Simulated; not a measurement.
# Te2Mo: lattice vibrations and screening, part 2 of 3

Aim: for Te2Mo, relax to small forces and stress, compute the phonons at Γ and, if it has a gap, its response to an electric field and read the electric field gradients at the nuclei.

DFT PBE+D3(BJ), scalar-relativistic, plane waves, PAW. The steps go on from the part before.

## (3) Linear response at Γ

The input, input.yaml:

```yaml
crystal:
  lattice:
    - [3.463638305, 0.0, 0.0]
    - [0.0, 6.3495151588, 0.0]
    - [0.0, 0.0, 13.2654038074]
  atoms:
    - { symbol: Mo, position: [0.0, 0.602196934, 0.499021038] }
    - { symbol: Mo, position: [0.5, 0.397803066, 0.999021038] }
    - { symbol: Mo, position: [0.0, 0.0347155078, 0.0130509021] }
    - { symbol: Mo, position: [0.5, 0.9652844922, 0.5130509021] }
    - { symbol: Te, position: [0.0, 0.8582557374, 0.6611180312] }
    - { symbol: Te, position: [0.5, 0.1417442626, 0.1611180312] }
    - { symbol: Te, position: [0.0, 0.6454975398, 0.1126556995] }
    - { symbol: Te, position: [0.5, 0.3545024602, 0.6126556995] }
    - { symbol: Te, position: [0.0, 0.2942203458, 0.8510664491] }
    - { symbol: Te, position: [0.5, 0.7057796542, 0.3510664491] }
    - { symbol: Te, position: [0.0, 0.2133203344, 0.39890888] }
    - { symbol: Te, position: [0.5, 0.7866796656, 0.89890888] }
basis:
  ecutwfc: 420
kpoints:
  mp_grid: { grid: [10, 6, 4] }
hamiltonian:
  xc: pbe
  dispersion: d3bj
scf:
  occupations: { method: fermi_dirac, width: 0.15 }
output:
  eigenvalues: true
phonons:
  method: dfpt
  eigenvectors: true
```

On the command line:

```bash
> dft run input.yaml --threads 8 --pin off --max-ram 22528MiB --backend cpu --events-out ev --progress --plain --runs-dir out
```

Log:

```text
Warning: RAYON_NUM_THREADS=8 ignored (pool sized by the plan → 8); use --threads N
band count auto-derived: 113 (N_el = 184.0; filled up to band 92; 111 by the electrons, moments and atoms)
zone centre: on kpoints.mp_grid the ground state, and the responses unless they are solved on pairs of k-points, stand on 84 of the mesh's 240 k-points, reduced under 2 symmetry operations, with k and −k counted as one. Each operation leaves every solved displacement unchanged or reverses it
Engine: dft, aarch64-unknown-linux-gnu
Pseudopotentials: kind: paw
Pseudopotential: Mo, paw, valence charge 14, recommended cutoff 420 eV (normal), Mo.paw
Pseudopotential: Te, paw, valence charge 16, recommended cutoff 420 eV (normal), Te.paw
Functional definition: PBE
  parameter kappa = 0.804
  parameter beta = 0.06672455060314922
  exchange = pbe_x(kappa = kappa, mu = beta*pi^2/3)
  correlation = pbe_c(beta = beta)
Crystal: 12 atoms, lattice volume = 291.738 Å³
Basis set: ecut = 420 eV, 5687 PW (Γ), exchange–correlation on 48×90×180 points (8 copies of the dense FFT grid, shifted against one another)
Bands: 113, of which v1, the nominal top of the filled ones, is band 92 counted from 1 (91 counted from 0)
Symmetry: 4 space group operations
k-points: 84 of 240 (irreducible under 2 space group operations, time reversal used)
Non-local potential: Mo, projectors of the file, l = 0: 3, l = 1: 2, l = 2: 2, l = 3: 1
Non-local potential: Te, projectors of the file, l = 0: 2, l = 1: 2, l = 2: 2, l = 3: 2
PAW form: soft (Blöchl's): semilocal exchange-correlation on the pseudo side does not see the compensation charge
PAW one-centre angular grid: Mo, 590 points (default); XC on 64 Gauss nodes
PAW one-centre angular grid: Te, 590 points (default); XC on 64 Gauss nodes
Initial density: superposition of atomic densities (neutral atoms: chi_scale 0, normalization atom), corrected by the library's trained network
Initial wavefunctions: pseudopotential atomic-orbital guess
Functional: x = pbe(κ = 0.804, μ = 0.2195149727645171), c = pbe(β = 0.06672455060314922)
SCF iter   1: F=—  HF=-75673.178395 eV  |F-HF|=—  |Δ(HF+E_count)|=         —  Δρ=3.86e-3  dr2=2.22e-2  ethr=1.77e-3  ⟨swp⟩=6.8  Hψ=35469  notcnv=0  defer=29
preconditioner: auto → LDOS  [metal: Δε(μ)=0.031 eV  Ē_g=7.646 eV  σ=0.150 eV  W_gap=0.05  n_scr=84 (ndim 8)  ℏωp=18.4 eV  f_vac=0.011  D(μ)=4.45/eV (n_scr^D=16)  β→1.0]
SCF iter   2: F=—  HF=-75673.194810 eV  |F-HF|=—  |Δ(HF+E_count)|=   1.64e-2  Δρ=1.38e-3  dr2=2.01e-2  ethr=1.21e-5  ⟨swp⟩=2.8  Hψ=21134  notcnv=0  defer=31
SCF iter   3: F=—  HF=-75673.192611 eV  |F-HF|=—  |Δ(HF+E_count)|=   2.20e-3  Δρ=6.04e-4  dr2=3.40e-3  ethr=1.09e-5  ⟨swp⟩=2.0  Hψ=13541  notcnv=0  defer=31
SCF iter   4: F=—  HF=-75673.192284 eV  |F-HF|=—  |Δ(HF+E_count)|=   3.26e-4  Δρ=1.73e-4  dr2=2.58e-4  ethr=1.85e-6  ⟨swp⟩=1.1  Hψ=9849  notcnv=0  defer=31
SCF iter   5: F=—  HF=-75673.192262 eV  |F-HF|=—  |Δ(HF+E_count)|=   2.27e-5  Δρ=3.26e-5  dr2=7.92e-6  ethr=1.40e-7  ⟨swp⟩=2.0  Hψ=10806  notcnv=0  defer=31
SCF iter   6: F=—  HF=-75673.192265 eV  |F-HF|=—  |Δ(HF+E_count)|=   2.97e-6  Δρ=6.81e-6  dr2=2.14e-7  ethr=4.31e-9  ⟨swp⟩=2.5  Hψ=15386  notcnv=0  defer=31
SCF iter   7: F=—  HF=-75673.192265 eV  |F-HF|=—  |Δ(HF+E_count)|=   5.75e-8  Δρ=1.85e-6  dr2=1.13e-8  ethr=1.16e-10  ⟨swp⟩=2.1  Hψ=12782  notcnv=0  defer=31
SCF iter   8: F=—  HF=-75673.192265 eV  |F-HF|=—  |Δ(HF+E_count)|=   5.12e-9  Δρ=5.72e-7  dr2=1.01e-9  ethr=6.16e-12  ⟨swp⟩=2.3  Hψ=15852  notcnv=0  defer=31
SCF iter   9: F=—  HF=-75673.192265 eV  |F-HF|=—  |Δ(HF+E_count)|=  4.66e-10  Δρ=1.58e-7  dr2=6.64e-11  ethr=1.00e-12  ⟨swp⟩=2.1  Hψ=14504  notcnv=0  defer=31
SCF iter  10: F=-75673.192265 eV  HF=-75673.192265 eV  |F-HF|=2.91e-11  |Δ(HF+E_count)|=  4.37e-11  Δρ=5.30e-8  dr2=5.19e-12  ethr=1.00e-12  ⟨swp⟩=12.4  Hψ=48271  notcnv=0
SCF 1 converged in 10 iterations: F = -75673.192265 eV  dr2 = 5.19e-12
DFPT response loops at Γ: preconditioner auto → Kerker (q_TF=auto, 2.527 Å⁻¹) (partly filled bands, converged f_vac=0.012); β = 1.00, the filter's whole step (`scf.mixing.beta` (0.50) is not read by the response loops under this deck's `scf.mixing.preconditioner`; to damp them name `kerker` or `kerker_dos`, under which they read `scf.mixing.beta`, and type it under 1.00, their step now; both keys bind the ground state too); Broyden in place of MSR1
SCF converged after 10 iterations
Free energy (F): -75673.192265 eV
Harris-Foulkes:  -75673.192265 eV  (|F-HF|=2.91e-11)
Internal energy: -75672.853873 eV  (E = F + TS)
E sigma→0 (E₀):  -75673.023069 eV
Entropy (-TS):   -0.338391 eV (-28.199 meV/atom)
Fermi energy:    13.267659 eV
--- Per-component energies (eV) ---
  E_band       = -2204.035224
  E_kinetic    = 3220.991543
  E_local      = -14002.840086  (includes V_loc(G=0)·N_el)
  E_nonlocal   = -1906.174901
  E_hartree    = 7930.076683
  E_xc         = -1733.168553
  E_vxc        = -1756.118118  (∫ρ·V_xc dr)
  E_paw        = -50107.363636  (= ΣΔE_a)
  E_vpaw       = -3620.045731  (= ΣTr[D̂ρ^β])
  E_aug_tail   = -0.001249  (compensation charges beyond the density's cutoff)
  E_ewald      = -19067.762552
  E_disp       = -6.611122  (pairwise vdW)
  E_smearing   = -0.338391  (= −TS)
  E_closure    = 0.000000  (closes the sum)
  Σ components = -75673.192265   (vs F -75673.192265, Δ=0.00e0)
--- Band table (eV; the first three rows and the last of 84) ---
  k-point 0: bands = ["-47.8111", "-47.8111", "-47.7521", "-47.7521", "-23.8448", "-23.8440", "-23.8322", "-23.8322", "-23.8314", "-23.8313", "-23.8218", "-23.8211", "-23.8068", "-23.8062", "-23.7950", "-23.7930", "-23.7927", "-23.7925", "-23.7888", "-23.7886", "-23.7823", "-23.7823", "-23.7777", "-23.7770", "-23.7766", "-23.7748", "-23.7707", "-23.7693", "-23.7678", "-23.7665", "-23.7662", "-23.7658", "-23.7499", "-23.7498", "-23.7385", "-23.7384", "-23.7150", "-23.7147", "-23.7068", "-23.7068", "-23.7004", "-23.6999", "-23.6953", "-23.6951", "-22.0657", "-22.0657", "-21.9616", "-21.9615", "-21.9579", "-21.9579", "-21.8078", "-21.8076", "-21.8010", "-21.8010", "-21.6529", "-21.6529", "-0.1634", "0.3246", "0.7373", "1.5232", "1.7059", "1.9477", "2.0269", "2.3447", "7.1109", "7.2367", "7.5849", "7.9489", "8.5249", "8.8190", "8.9170", "9.1038", "9.4870", "10.6062", "10.6095", "10.6903", "10.7370", "10.7611", "11.0597", "11.1348", "11.2470", "11.4244", "11.7959", "11.9675", "12.2121", "12.4492", "12.6337", "12.7950", "12.9052", "13.0569", "13.3939", "13.6672", "13.6716", "13.9033", "14.0677", "14.2071", "14.3427", "15.0748", "15.1603", "15.1942", "15.5112", "16.0426", "16.0561", "16.2103", "16.2398", "16.4690", "16.6739", "16.9588", "17.7516", "17.8484", "18.3589", "18.6695", "19.0178"]
  k-point 1: bands = ["-47.8111", "-47.8111", "-47.7521", "-47.7521", "-23.8447", "-23.8441", "-23.8321", "-23.8321", "-23.8315", "-23.8314", "-23.8217", "-23.8212", "-23.8068", "-23.8063", "-23.7947", "-23.7929", "-23.7929", "-23.7928", "-23.7888", "-23.7886", "-23.7824", "-23.7823", "-23.7774", "-23.7770", "-23.7765", "-23.7751", "-23.7704", "-23.7695", "-23.7676", "-23.7667", "-23.7662", "-23.7659", "-23.7499", "-23.7498", "-23.7385", "-23.7384", "-23.7149", "-23.7147", "-23.7068", "-23.7068", "-23.7004", "-23.7000", "-23.6952", "-23.6951", "-22.0657", "-22.0657", "-21.9616", "-21.9615", "-21.9579", "-21.9579", "-21.8077", "-21.8077", "-21.8010", "-21.8010", "-21.6529", "-21.6529", "-0.1208", "0.1876", "0.9182", "1.4520", "1.7095", "1.8068", "2.1620", "2.3278", "7.1639", "7.3682", "7.4738", "8.0375", "8.3381", "8.4365", "9.0097", "9.3310", "9.6834", "10.6281", "10.6981", "10.7081", "10.7230", "10.7233", "10.7431", "11.2876", "11.3109", "11.3634", "11.7974", "11.9061", "12.2615", "12.4887", "12.5894", "12.6179", "13.0866", "13.1606", "13.3230", "13.6406", "13.6869", "13.8298", "14.0905", "14.1890", "14.4912", "15.0861", "15.1132", "15.1944", "15.4329", "15.6734", "16.1700", "16.3244", "16.4489", "16.4829", "16.6138", "16.8324", "17.9361", "17.9662", "18.3957", "18.5883", "19.0360"]
  k-point 2: bands = ["-47.8111", "-47.8111", "-47.7521", "-47.7521", "-23.8444", "-23.8444", "-23.8318", "-23.8318", "-23.8317", "-23.8317", "-23.8214", "-23.8214", "-23.8065", "-23.8065", "-23.7938", "-23.7938", "-23.7929", "-23.7929", "-23.7887", "-23.7887", "-23.7824", "-23.7824", "-23.7771", "-23.7771", "-23.7759", "-23.7759", "-23.7699", "-23.7699", "-23.7672", "-23.7672", "-23.7660", "-23.7660", "-23.7499", "-23.7499", "-23.7385", "-23.7385", "-23.7148", "-23.7148", "-23.7068", "-23.7068", "-23.7002", "-23.7002", "-23.6952", "-23.6952", "-22.0657", "-22.0657", "-21.9616", "-21.9616", "-21.9579", "-21.9579", "-21.8077", "-21.8077", "-21.8010", "-21.8010", "-21.6529", "-21.6529", "0.0027", "0.0027", "1.2168", "1.2168", "1.7288", "1.7288", "2.2713", "2.2713", "7.2979", "7.2979", "7.7396", "7.7396", "8.2724", "8.2724", "9.1837", "9.1837", "10.2286", "10.2286", "10.6756", "10.6756", "10.7178", "10.7178", "11.0004", "11.0004", "11.4140", "11.4140", "11.8203", "11.8203", "12.3922", "12.3922", "12.5656", "12.5656", "13.1842", "13.1842", "13.4630", "13.4630", "13.7422", "13.7422", "14.1421", "14.1421", "14.7827", "14.7827", "15.2941", "15.2941", "15.3189", "15.3189", "16.4301", "16.4301", "16.5054", "16.5054", "16.5582", "16.5582", "18.1648", "18.1648", "18.4274", "18.4274", "18.9117"]
  k-point 83: bands = ["-47.7773", "-47.7773", "-47.7744", "-47.7744", "-23.8466", "-23.8466", "-23.8363", "-23.8363", "-23.8159", "-23.8159", "-23.8155", "-23.8155", "-23.8063", "-23.8063", "-23.8038", "-23.8038", "-23.7881", "-23.7881", "-23.7836", "-23.7836", "-23.7801", "-23.7801", "-23.7795", "-23.7795", "-23.7720", "-23.7720", "-23.7659", "-23.7659", "-23.7614", "-23.7614", "-23.7600", "-23.7600", "-23.7517", "-23.7517", "-23.7499", "-23.7499", "-23.7105", "-23.7105", "-23.7084", "-23.7084", "-23.6979", "-23.6979", "-23.6953", "-23.6953", "-22.0971", "-22.0971", "-22.0897", "-22.0897", "-21.8824", "-21.8824", "-21.8790", "-21.8790", "-21.7111", "-21.7111", "-21.7110", "-21.7110", "2.0893", "2.0893", "2.1966", "2.1966", "2.4483", "2.4483", "2.4903", "2.4903", "7.1661", "7.1661", "7.2184", "7.2184", "8.1442", "8.1442", "8.2468", "8.2468", "9.5115", "9.5115", "9.7220", "9.7220", "10.4813", "10.4813", "10.5260", "10.5260", "10.8883", "10.8883", "10.9608", "10.9608", "11.2605", "11.2605", "11.3951", "11.3951", "12.1393", "12.1393", "12.2272", "12.2272", "14.2381", "14.2381", "14.3348", "14.3348", "14.8579", "14.8579", "14.9584", "14.9584", "15.3462", "15.3462", "15.5344", "15.5344", "16.4590", "16.4590", "16.6391", "16.6391", "17.8350", "17.8350", "17.9305", "17.9305", "18.3694"]
--- Phonons (Γ-DFPT): 18 representative perturbations + reference, on 84 of 240 k-points (Σ response iterations 70) ---
  k mesh reduced under 2 symmetry operations, with k and −k counted as one. Each operation leaves every solved displacement unchanged or reverses it
  ASR residual: 9.661e-4 → 0.000e0 eV/Å²; symmetrization residual: 5.200e-5 eV/Å²
  pairwise dispersion correction: d3bj (s6 = 1.0, s8 = 0.7875, a1 = 0.4289, a2_bohr = 4.4407), with the weights of each atom's references fixed at the reference crystal's, and the forces and stress that the weights' published response gives there kept as a pressure on the atom's counted neighbours (hamiltonian.dispersion)
  ASR residual per site (eV/Å²): 9.66e-4 9.66e-4 9.24e-4 9.24e-4 7.78e-5 7.78e-5 1.09e-4 1.09e-4 8.13e-5 8.13e-5 1.09e-4 1.09e-4
  Γ frequencies (cm⁻¹): 0.00 0.00 0.00 14.62 37.69 42.75 78.05 90.72 91.05 96.18 108.44 111.09 112.33 112.40 117.09 118.62 119.68 128.30 131.48 131.99 135.33 141.63 154.05 164.26 185.98 186.99 193.63 196.08 205.50 205.92 242.51 242.99 261.63 262.10 268.62 270.34
  non-analytic LO–TO correction: not included (Born effective charges unavailable; polar crystals: no LO–TO splitting at Γ)
```

Run time: 37 min. Hardware: 8 threads of Arm Neoverse N1, shared host; peak memory 8.5 GiB.

The optical modes at Γ, the three translations left out (i: imaginary):

```tsv
cm⁻¹	modes
15	1
38	1
43	1
78	1
91	1
91	1
96	1
108	1
111	1
112	1
112	1
117	1
119	1
120	1
128	1
131	1
132	1
135	1
142	1
154	1
164	1
186	1
187	1
194	1
196	1
206	1
206	1
243	1
243	1
262	1
262	1
269	1
270	1
```

Displacements in the lowest optical mode (15 cm⁻¹), eigenvector over the root of the mass, scaled so that the longest move is 1.

```tsv
atom	x	y	z
Mo1	0.00	0.96	0.00
Mo2	0.00	-0.96	0.00
Mo3	0.00	-1.00	0.01
Mo4	0.00	1.00	0.01
Te5	0.00	0.92	-0.02
Te6	0.00	-0.92	-0.02
Te7	0.00	-0.99	0.05
Te8	0.00	0.99	0.05
Te9	0.00	-0.92	0.03
Te10	0.00	0.92	0.03
Te11	0.00	0.98	-0.07
Te12	0.00	-0.98	-0.07
```

Displacements in the highest mode (270 cm⁻¹), eigenvector over the root of the mass, scaled so that the longest move is 1.

```tsv
atom	x	y	z
Mo1	0.00	0.16	0.99
Mo2	0.00	0.16	-0.99
Mo3	0.00	-0.07	-0.52
Mo4	0.00	-0.07	0.52
Te5	0.00	-0.08	-0.45
Te6	0.00	-0.08	0.45
Te7	0.00	0.03	0.16
Te8	0.00	0.03	-0.16
Te9	0.00	0.04	0.46
Te10	0.00	0.04	-0.46
Te11	0.00	-0.06	-0.15
Te12	0.00	-0.06	0.15
```

[end of part 2 of 3]
